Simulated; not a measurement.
A nudged elastic band was laid between two geometries of a periodic cell of 21 atoms, Mg4H9O8 (host MgH2O2, host structure C2/m, interstitial H), cell charge +1.

The calculation used DFT PBEsol, scalar-relativistic, plane waves, PAW. Settings: cutoff 420 eV, k mesh 2x2x2, gaussian smearing 0.02 eV, no spin polarisation.

- movable images: 7
- climbing image: yes
- spring: 5.0 eV/Å²
- optimiser: quadratic models (default)
- start path: straight line
- force threshold: 0.05 eV/Å
- iteration limit: 54
- end points: relaxed

Initial state:

```xyz
21
Lattice="-5.4473 0.0000 0.0000 0.0000 -6.2900 0.0000 0.0000 0.0000 4.7400" Properties=species:S:1:pos:R:3
Mg -2.794 -1.509 0.167
H -1.338 -1.892 2.635
H -4.989 -1.578 1.851
O -1.156 -1.721 3.579
O -4.691 -1.529 0.924
Mg -0.185 -0.184 -0.356
H -3.423 -0.088 2.770
H -1.606 0.165 1.914
O -3.713 -0.069 3.700
O -1.801 0.063 0.964
Mg -2.748 -4.716 -0.132
H -0.749 -4.508 2.695
H -4.203 -4.038 2.207
O -0.955 -4.776 3.609
O -4.458 -4.539 1.282
Mg -0.143 -3.173 -0.068
H -3.597 -2.536 2.966
H -2.127 -3.460 1.907
O -3.866 -3.345 3.443
O -1.922 -3.150 1.005
H 0.758 -5.436 1.610
```

Final state:

```xyz
21
Lattice="-5.4473 0.0000 0.0000 0.0000 -6.2900 0.0000 0.0000 0.0000 4.7400" Properties=species:S:1:pos:R:3
Mg -2.666 -1.623 0.220
H -1.013 -1.233 2.889
H -4.701 -1.983 2.031
O -0.936 -1.489 3.825
O -4.479 -1.501 1.210
Mg -0.103 -0.015 0.301
H -3.987 -0.405 2.639
H -2.297 0.194 2.018
O -3.857 0.165 3.458
O -1.927 0.065 1.126
Mg -2.625 -4.610 0.040
H -0.971 -4.919 2.732
H -4.363 -4.407 1.869
O -0.786 -4.763 3.679
O -4.493 -4.653 0.937
Mg 0.050 -3.096 -0.100
H -3.189 -2.936 2.805
H -1.439 -3.188 2.060
O -3.532 -3.054 3.711
O -1.692 -3.142 1.120
H 0.864 -5.431 -1.393
```

(1) What changes between the two ends?

(2) What energy profile does the band end with?

(3) What is the geometry of the highest image?

## Answers

(1) Contacts lost: O15–H21. Contacts made: O9–H21. The atom that moves furthest is H21, by 3.00 Å.

(2) The forces met the threshold. The highest image is number 5 of 0 to 8, 0.79 eV above the first end and 0.72 eV above the last; the last end lies 0.07 eV above the first. By the program's own check the climbing image is of a kind that is not told: the force calls were inconclusive, a negative curvature could not be distinguished from the path's own, the only one lies far off the path, or fixed occupations may fill a level only in part (lowest curvatures found: -0.62 and 0.05 eV/Å²). Limits of this set-up: coarse k mesh, charged cell in a uniform background, uncorrected.

| image | path coordinate (Å) | energy (eV) | O15–H21 (Å) | O9–H21 (Å) |
| --- | --- | --- | --- | --- |
| 0 | 0.00 | 0.00 | 0.98 | 2.48 |
| 1 | 0.71 | 0.04 | 0.98 | 2.40 |
| 2 | 1.42 | 0.08 | 0.99 | 2.46 |
| 3 | 2.14 | 0.25 | 1.00 | 2.09 |
| 4 | 2.85 | 0.66 | 1.02 | 1.63 |
| 5 | 3.56 | 0.79 | 1.22 | 1.20 |
| 6 | 4.25 | 0.66 | 1.63 | 1.02 |
| 7 | 4.95 | 0.26 | 2.08 | 1.00 |
| 8 | 5.64 | 0.07 | 2.46 | 1.01 |

(3) 
```xyz
21
Lattice="-5.4473 0.0000 0.0000 0.0000 -6.2900 0.0000 0.0000 0.0000 4.7400" Properties=species:S:1:pos:R:3
Mg -2.828 -1.553 0.119
H -1.212 -1.437 2.741
H -4.825 -1.750 2.009
O -1.039 -1.572 3.690
O -4.657 -1.578 1.064
Mg -0.323 -0.148 0.137
H -4.185 0.136 3.006
H -2.133 0.196 2.048
O -3.682 0.118 3.842
O -2.025 0.130 1.082
Mg -2.505 -4.498 -0.154
H -0.697 -4.855 2.675
H -4.092 -4.790 1.718
O -0.801 -4.782 3.640
O -4.579 -4.775 0.872
Mg 0.007 -3.101 -0.130
H -3.456 -2.889 2.715
H -1.622 -3.238 1.985
O -3.614 -3.070 3.659
O -1.781 -3.080 1.038
H 1.320 -5.485 -0.015
```

Run time: 4.4 min on 1 CPU thread of a shared host.
